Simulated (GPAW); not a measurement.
Crystal: NbTe.

```
Nb Te
1.0
     3.42570    0.00000    0.00000
     0.00000    3.42570    0.00000
     0.00000    0.00000    3.42570
Nb Te
1 1
Direct
  0.50000 0.50000 0.50000
  0.00000 0.00000 0.00000
```

The cell was built by a generator and needn't be a form met in nature.

Base run:

| Quantity | Value |
| --- | --- |
| Program | GPAW 26.7.0 |
| Functional | PBE |
| Potentials or basis | GPAW PAW data sets (gpaw-data 1.2.1) |
| Cutoff | 600 eV |
| Basis | pw |
| k mesh | 8 × 8 × 8 |
| Occupations | fermi-dirac, width 0.05 eV |
| Spin | no spin polarisation |
| Hubbard terms | Nb d U = 8 eV |

Its results: pressure 33.1 GPa.

After a change of settings the same cell gave: pressure 7.0 GPa. Which change was it?
A. hubbard terms from Nb d U = 8 eV to Nb d U = 4 eV
B. hubbard terms from Nb d U = 8 eV to none
C. hubbard terms from Nb d U = 8 eV to Nb d U = 5 eV

A.

Caveats: U without spin polarisation on a metal has little footing; the U is typed as a test and isn't derived for this compound; the pressure on the cell as given is tens of GPa (some runs).

Wall time of the runs with 2 atoms in the input: PBE band structure, 11 s; PBE+U band structure (7 runs), 11 to 17 s each. They ran on one thread of AMD EPYC 9R45 (Zen 5). Each time covers all that its run computed. The hosts were shared with other jobs.
